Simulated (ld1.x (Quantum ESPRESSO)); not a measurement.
# Pseudopotential generation for radium: TM, PBE, part 2 of 2

Do these settings give a usable potential? It is generated, then checked for transferability, scattering, ghosts and hardness.

ld1.x (Quantum ESPRESSO) 7.5; PBE, scalar-relativistic. Earlier steps stand in the parts before.

### Step 3. Transferability test

The input, Ra.test.in:

```
 &input
   title='Ra', zed=88., rel=1, dft='PBE', iswitch=2,
   config='[Rn] 6d0 7s1.75 7p0.25'
 /
 &test
   file_pseudo='Ra.UPF', nconf=8,
   configts(1)='6d0 7s1.75 7p0.25',
   configts(2)='6d0 7s2 7p0',
   configts(3)='6d0 7s1 7p0',
   configts(4)='6d0 7s1.5 7p0',
   configts(5)='6d1 7s0 7p0',
   configts(6)='6d1 7s1 7p0',
   configts(7)='6d0.5 7s1.5 7p0',
   configts(8)='6d0 7s0 7p2'
 /
```

Launch:

```
$ ld1.x < Ra.test.in > Ra.test.out
```

Ra.test.out, the pseudopotential blocks:

```text
     ---------------------- Testing the pseudopotential ----------------------

     Ra
     scalar relativistic calculation

     atomic number is 88.00   valence charge is  2.00
     dft =PBE   lsd =0 sic =0 latt =0  beta=0.20 tr2=1.0E-14
     mesh =1287 r(mesh) =  99.25211 xmin = -7.00 dx = 0.01250

     n l     nl             e AE (Ry)        e PS (Ry)    De AE-PS (Ry)
     3 2     6D   1( 0.00)       -0.11380       -0.11380       -0.00000
     1 0     7S   1( 1.75)       -0.25596       -0.25596       -0.00000
     2 1     7P   1( 0.25)       -0.08647       -0.08647       -0.00000

     eps = 4.2E-16  iter =  3

     Etot =  -49948.587657 Ry,  -24974.293829 Ha, -679585.155595 eV
     Etotps =    -2.502971 Ry,      -1.251486 Ha,     -34.054660 eV

     Ekin =       0.256200 Ry,       0.128100 Ha,       3.485784 eV
     Encl =      -1.456173 Ry,      -0.728087 Ha,     -19.812248 eV
     Ehrt =       0.725374 Ry,       0.362687 Ha,       9.869223 eV
     Ecxc =      -1.960289 Ry,      -0.980145 Ha,     -26.671093 eV
     (Ecc =      -1.393148 Ry,      -0.696574 Ha,     -18.954747 eV)
     Epseu=      -0.068084 Ry,      -0.034042 Ha,      -0.926327 eV

     ---------------------- End of pseudopotential test ----------------------

     ---------------------- Testing the pseudopotential ----------------------

     Ra
     scalar relativistic calculation

     atomic number is 88.00   valence charge is  2.00
     dft =PBE   lsd =0 sic =0 latt =0  beta=0.20 tr2=1.0E-14
     mesh =1287 r(mesh) =  99.25211 xmin = -7.00 dx = 0.01250

     n l     nl             e AE (Ry)        e PS (Ry)    De AE-PS (Ry)
     3 2     6D   1( 0.00)       -0.09640       -0.09597       -0.00043
     1 0     7S   1( 2.00)       -0.24118       -0.24100       -0.00018
     2 1     7P   1( 0.00)       -0.07414       -0.07428        0.00014

     eps = 8.6E-15  iter =  6

     Etot =  -49948.629694 Ry,  -24974.314847 Ha, -679585.727525 eV
     Etotps =    -2.544970 Ry,      -1.272485 Ha,     -34.626077 eV
     dEtot_ae =      -0.042036 Ry
     dEtot_ps =      -0.041998 Ry,   Delta E=      -0.000038 Ry

     Ekin =       0.251072 Ry,       0.125536 Ha,       3.416006 eV
     Encl =      -1.497974 Ry,      -0.748987 Ha,     -20.380968 eV
     Ehrt =       0.758819 Ry,       0.379409 Ha,      10.324254 eV
     Ecxc =      -1.988519 Ry,      -0.994260 Ha,     -27.055180 eV
     (Ecc =      -1.393148 Ry,      -0.696574 Ha,     -18.954747 eV)
     Epseu=      -0.068368 Ry,      -0.034184 Ha,      -0.930189 eV

     ---------------------- End of pseudopotential test ----------------------

     ---------------------- Testing the pseudopotential ----------------------

     Ra
     scalar relativistic calculation

     atomic number is 88.00   valence charge is  2.00
     dft =PBE   lsd =0 sic =0 latt =0  beta=0.20 tr2=1.0E-14
     mesh =1287 r(mesh) =  99.25211 xmin = -7.00 dx = 0.01250

     n l     nl             e AE (Ry)        e PS (Ry)    De AE-PS (Ry)
     3 2     6D   1( 0.00)       -0.44988       -0.45226        0.00238
     1 0     7S   1( 1.00)       -0.56642       -0.56817        0.00175
     2 1     7P   1( 0.00)       -0.34223       -0.34353        0.00130

     eps = 5.6E-15  iter =  7

     Etot =  -49948.229465 Ry,  -24974.114732 Ha, -679580.282135 eV
     Etotps =    -2.144250 Ry,      -1.072125 Ha,     -29.174001 eV
     dEtot_ae =       0.358193 Ry
     dEtot_ps =       0.358722 Ry,   Delta E=      -0.000529 Ry

     Ekin =       0.155783 Ry,       0.077891 Ha,       2.119530 eV
     Encl =      -0.744299 Ry,      -0.372150 Ha,     -10.126710 eV
     Ehrt =       0.209468 Ry,       0.104734 Ha,       2.849954 eV
     Ecxc =      -1.708379 Ry,      -0.854189 Ha,     -23.243677 eV
     (Ecc =      -1.393148 Ry,      -0.696574 Ha,     -18.954747 eV)
     Epseu=      -0.056822 Ry,      -0.028411 Ha,      -0.773097 eV

     ---------------------- End of pseudopotential test ----------------------

     ---------------------- Testing the pseudopotential ----------------------

     Ra
     scalar relativistic calculation

     atomic number is 88.00   valence charge is  2.00
     dft =PBE   lsd =0 sic =0 latt =0  beta=0.20 tr2=1.0E-14
     mesh =1287 r(mesh) =  99.25211 xmin = -7.00 dx = 0.01250

     n l     nl             e AE (Ry)        e PS (Ry)    De AE-PS (Ry)
     3 2     6D   1( 0.00)       -0.26505       -0.26534        0.00029
     1 0     7S   1( 1.50)       -0.39858       -0.39881        0.00024
     2 1     7P   1( 0.00)       -0.20243       -0.20257        0.00014

     eps = 1.7E-16  iter =  7

     Etot =  -49948.470269 Ry,  -24974.235134 Ha, -679583.558436 eV
     Etotps =    -2.385526 Ry,      -1.192763 Ha,     -32.456732 eV
     dEtot_ae =       0.117389 Ry
     dEtot_ps =       0.117446 Ry,   Delta E=      -0.000057 Ry

     Ekin =       0.212009 Ry,       0.106004 Ha,       2.884524 eV
     Encl =      -1.128008 Ry,      -0.564004 Ha,     -15.347336 eV
     Ehrt =       0.449714 Ry,       0.224857 Ha,       6.118673 eV
     Ecxc =      -1.853738 Ry,      -0.926869 Ha,     -25.221391 eV
     (Ecc =      -1.393148 Ry,      -0.696574 Ha,     -18.954747 eV)
     Epseu=      -0.065502 Ry,      -0.032751 Ha,      -0.891202 eV

     ---------------------- End of pseudopotential test ----------------------

     ---------------------- Testing the pseudopotential ----------------------

     Ra
     scalar relativistic calculation

     atomic number is 88.00   valence charge is  2.00
     dft =PBE   lsd =0 sic =0 latt =0  beta=0.20 tr2=1.0E-14
     mesh =1287 r(mesh) =  99.25211 xmin = -7.00 dx = 0.01250

     n l     nl             e AE (Ry)        e PS (Ry)    De AE-PS (Ry)
     3 2     6D   1( 1.00)       -0.40653       -0.40573       -0.00080
     1 0     7S   1( 0.00)       -0.53072       -0.53080        0.00008
     2 1     7P   1( 0.00)       -0.31751       -0.31866        0.00115

     eps = 4.4E-15  iter =  5

     Etot =  -49948.109350 Ry,  -24974.054675 Ha, -679578.647889 eV
     Etotps =    -2.023794 Ry,      -1.011897 Ha,     -27.535125 eV
     dEtot_ae =       0.478308 Ry
     dEtot_ps =       0.479177 Ry,   Delta E=      -0.000869 Ry

     Ekin =       0.906833 Ry,       0.453417 Ha,      12.338098 eV
     Encl =      -0.551890 Ry,      -0.275945 Ha,      -7.508851 eV
     Ehrt =       0.245195 Ry,       0.122597 Ha,       3.336045 eV
     Ecxc =      -1.807135 Ry,      -0.903568 Ha,     -24.587327 eV
     (Ecc =      -1.393148 Ry,      -0.696574 Ha,     -18.954747 eV)
     Epseu=      -0.816797 Ry,      -0.408399 Ha,     -11.113090 eV

     ---------------------- End of pseudopotential test ----------------------

     ---------------------- Testing the pseudopotential ----------------------

     Ra
     scalar relativistic calculation

     atomic number is 88.00   valence charge is  2.00
     dft =PBE   lsd =0 sic =0 latt =0  beta=0.20 tr2=1.0E-14
     mesh =1287 r(mesh) =  99.25211 xmin = -7.00 dx = 0.01250

     n l     nl             e AE (Ry)        e PS (Ry)    De AE-PS (Ry)
     3 2     6D   1( 1.00)       -0.08275       -0.08167       -0.00108
     1 0     7S   1( 1.00)       -0.22924       -0.22931        0.00006
     2 1     7P   1( 0.00)       -0.07170       -0.07278        0.00108

     eps = 7.5E-16  iter =  8

     Etot =  -49948.484125 Ry,  -24974.242063 Ha, -679583.746967 eV
     Etotps =    -2.398457 Ry,      -1.199228 Ha,     -32.632664 eV
     dEtot_ae =       0.103532 Ry
     dEtot_ps =       0.104515 Ry,   Delta E=      -0.000983 Ry

     Ekin =       0.799134 Ry,       0.399567 Ha,      10.872775 eV
     Encl =      -1.340486 Ry,      -0.670243 Ha,     -18.238247 eV
     Ehrt =       0.769270 Ry,       0.384635 Ha,      10.466455 eV
     Ecxc =      -2.030703 Ry,      -1.015351 Ha,     -27.629117 eV
     (Ecc =      -1.393148 Ry,      -0.696574 Ha,     -18.954747 eV)
     Epseu=      -0.595672 Ry,      -0.297836 Ha,      -8.104530 eV

     ---------------------- End of pseudopotential test ----------------------

     ---------------------- Testing the pseudopotential ----------------------

     Ra
     scalar relativistic calculation

     atomic number is 88.00   valence charge is  2.00
     dft =PBE   lsd =0 sic =0 latt =0  beta=0.20 tr2=1.0E-14
     mesh =1287 r(mesh) =  99.25211 xmin = -7.00 dx = 0.01250

     n l     nl             e AE (Ry)        e PS (Ry)    De AE-PS (Ry)
     3 2     6D   1( 0.50)       -0.08846       -0.08752       -0.00095
     1 0     7S   1( 1.50)       -0.23432       -0.23412       -0.00020
     2 1     7P   1( 0.00)       -0.07231       -0.07285        0.00054

     eps = 5.0E-16  iter =  7

     Etot =  -49948.557130 Ry,  -24974.278565 Ha, -679584.740251 eV
     Etotps =    -2.472037 Ry,      -1.236018 Ha,     -33.633774 eV
     dEtot_ae =       0.030527 Ry
     dEtot_ps =       0.030935 Ry,   Delta E=      -0.000407 Ry

     Ekin =       0.536121 Ry,       0.268061 Ha,       7.294301 eV
     Encl =      -1.418286 Ry,      -0.709143 Ha,     -19.296767 eV
     Ehrt =       0.765441 Ry,       0.382721 Ha,      10.414358 eV
     Ecxc =      -2.011243 Ry,      -1.005622 Ha,     -27.364358 eV
     (Ecc =      -1.393148 Ry,      -0.696574 Ha,     -18.954747 eV)
     Epseu=      -0.344070 Ry,      -0.172035 Ha,      -4.681308 eV

     ---------------------- End of pseudopotential test ----------------------

     ---------------------- Testing the pseudopotential ----------------------

     Ra
     scalar relativistic calculation

     atomic number is 88.00   valence charge is  2.00
     dft =PBE   lsd =0 sic =0 latt =0  beta=0.20 tr2=1.0E-14
     mesh =1287 r(mesh) =  99.25211 xmin = -7.00 dx = 0.01250

     n l     nl             e AE (Ry)        e PS (Ry)    De AE-PS (Ry)
     3 2     6D   1( 0.00)       -0.21885       -0.22279        0.00394
     1 0     7S   1( 0.00)       -0.33993       -0.34137        0.00144
     2 1     7P   1( 2.00)       -0.15347       -0.15305       -0.00042

     eps = 4.5E-15  iter = 12

     Etot =  -49948.276131 Ry,  -24974.138065 Ha, -679580.917058 eV
     Etotps =    -2.189541 Ry,      -1.094771 Ha,     -29.790228 eV
     dEtot_ae =       0.311527 Ry
     dEtot_ps =       0.313430 Ry,   Delta E=      -0.001903 Ry

     Ekin =       0.327909 Ry,       0.163955 Ha,       4.461430 eV
     Encl =      -1.236230 Ry,      -0.618115 Ha,     -16.819767 eV
     Ehrt =       0.575728 Ry,       0.287864 Ha,       7.833175 eV
     Ecxc =      -1.808379 Ry,      -0.904189 Ha,     -24.604249 eV
     (Ecc =      -1.393148 Ry,      -0.696574 Ha,     -18.954747 eV)
     Epseu=      -0.048569 Ry,      -0.024285 Ha,      -0.660817 eV

     ---------------------- End of pseudopotential test ----------------------
```

The tests as a table, with energies relative to 6d0 7s1.75 7p0.25.

| valence configuration | charge | ΔE all-electron (eV) | error AE − PS (meV) |
| --- | --- | --- | --- |
| 6d0 7s2 7p0 | 0 | -0.572 | -0.5 |
| 6d0 7s1 7p0 | +1 | 4.873 | -7.2 |
| 6d0 7s1.5 7p0 | +0.5 | 1.597 | -0.8 |
| 6d1 7s0 7p0 | +1 | 6.508 | -12 |
| 6d1 7s1 7p0 | 0 | 1.409 | -13 |
| 6d0.5 7s1.5 7p0 | 0 | 0.415 | -5.5 |
| 6d0 7s0 7p2 | 0 | 4.239 | -26 |

### Step 4. Logarithmic derivatives

Taken from the files of the generation run. The phase is arctan(r·u′/u) with u = r·R, unwrapped, with energies in Ry. A pole is an energy at which the radial function vanishes at the test radius. The pseudo phase is shifted by a multiple of π to meet the all-electron one at the reference energy. Levels narrower than the energy grid can be missing from the poles. The last column is the largest difference on the grid between −1 and +1 Ry.

| channel | radius (bohr) | reference (Ry) | poles AE | poles PS | window around the reference with phases within 0.05 rad (Ry) | largest difference near zero (rad) |
| --- | --- | --- | --- | --- | --- | --- |
| s | 4.56 | -0.26 | 0.42, 3.51 | 0.36, 1.20, 4.06 | below 0.6 | 0.838 |
| p | 4.56 | -0.09 | -1.22, 1.18, 4.56 | 0.89, 4.63 | -1.1 to 0.1 | 0.080 |
| d | 4.56 | -0.11 | 0.18, 2.49 | 0.19, 3.00 | below 0.7 | 0.111 |

Phases (rad) along the scan:

```csv
E (Ry),s AE,s PS,p AE,p PS
-2.00,1.395,1.393,1.396,-1.736
-1.52,1.357,1.355,1.346,-1.763
-1.04,1.279,1.277,-1.763,-1.807
-0.56,0.979,0.974,-1.890,-1.904
-0.08,-1.180,-1.184,-2.317,-2.317
0.40,-1.565,-1.590,-4.276,-4.356
0.88,-1.698,-2.536,-4.635,-4.708
1.36,-1.904,-4.785,-4.749,-4.865
1.84,-3.516,-5.013,-4.846,-5.192
2.32,-4.487,-6.849,-5.061,-7.115
2.80,-4.628,-7.654,-6.953,-7.631
3.28,-4.690,-7.774,-7.658,-7.745
3.76,-4.734,-7.829,-7.774,-7.798
4.24,-4.778,-7.868,-7.828,-7.832
4.72,-4.843,-7.904,-7.866,-7.858
```

### Step 5. Cutoff and ghost test in a Bessel basis

A separate test, outside the generator: the pseudo-atom's Hamiltonian at the reference potential is diagonalised in spherical Bessel functions j_l(qr) that vanish at 20 bohr, with q² up to the cutoff.

All-electron valence levels (Ry): 7s -0.2560, 7p -0.0865, 6d -0.1138. The lowest levels of each channel (Ry) by cutoff; the last column sums, over occupied levels, occupation times the distance from the level at 400 Ry. A positive value at high cutoff is not a bound level.

```csv
cutoff (Ry),s #1,p #1,p #2,d #1,f #1,Σ f·Δε (mRy)
6,-0.2548,-10.9445,-0.0855,-0.1102,0.0715,2.4
8,-0.2553,-11.6960,-0.0862,-0.1137,0.0715,1.3
10,-0.2555,-11.7901,-0.0863,-0.1138,0.0715,0.9
12,-0.2558,-11.8063,-0.0863,-0.1138,0.0715,0.4
15,-0.2559,-11.8531,-0.0863,-0.1138,0.0715,0.2
400,-0.2560,-11.8898,-0.0864,-0.1139,0.0715,0.0
```

The sum stays within 10 mRy from 6 Ry or less and within 1 mRy from 10 Ry. The sum leaves out empty levels, which can need more. Ghost test: ghost state, bound below the all-electron valence or empty levels of the same l: p at -161.8 eV.

### Step 6. What came out

This closing draws on all 2 parts.

| quantity | value |
| --- | --- |
| cutoffs for 10 and 1 mRy, occupied levels | 6 Ry or less and 10 Ry |
| bound ghosts | p at -161.77 eV |
| largest test error (AE − PS) | -26 meV, for 6d0 7s0 7p2 |
| largest phase difference near zero energy, channels read | 0.838 rad |

**Reading.** It has a bound ghost (p), a state that the atom doesn't have, and that rules the file out. Close by lies the frozen 5p level (-160.0 eV). The worst unpolarised test, 6d0 7s0 7p2, is off by 26 meV on 4.2 eV; by total energies transferability rates as fair. By its cutoff, 6 Ry or less for the looser tolerance, it is soft on the atom at that tolerance. The slowest occupied level is 7s: taken alone it needs 8 Ry to come within 1 mRy, against 6 Ry or less for 7p. Of the channels read, s scatters worst near zero energy, by up to 0.84 rad. The pseudo curves have a pole with no partner nearby in the atom's: s at 1.20 Ry. At positive energy that is a spurious or a displaced resonance. These are tests on the free atom; a crystal test is still owed.

Run time: the calculation behind this took 2.3 s of wall time on one thread of Intel Xeon 6975P-C. The machine was shared, so the time is rough.
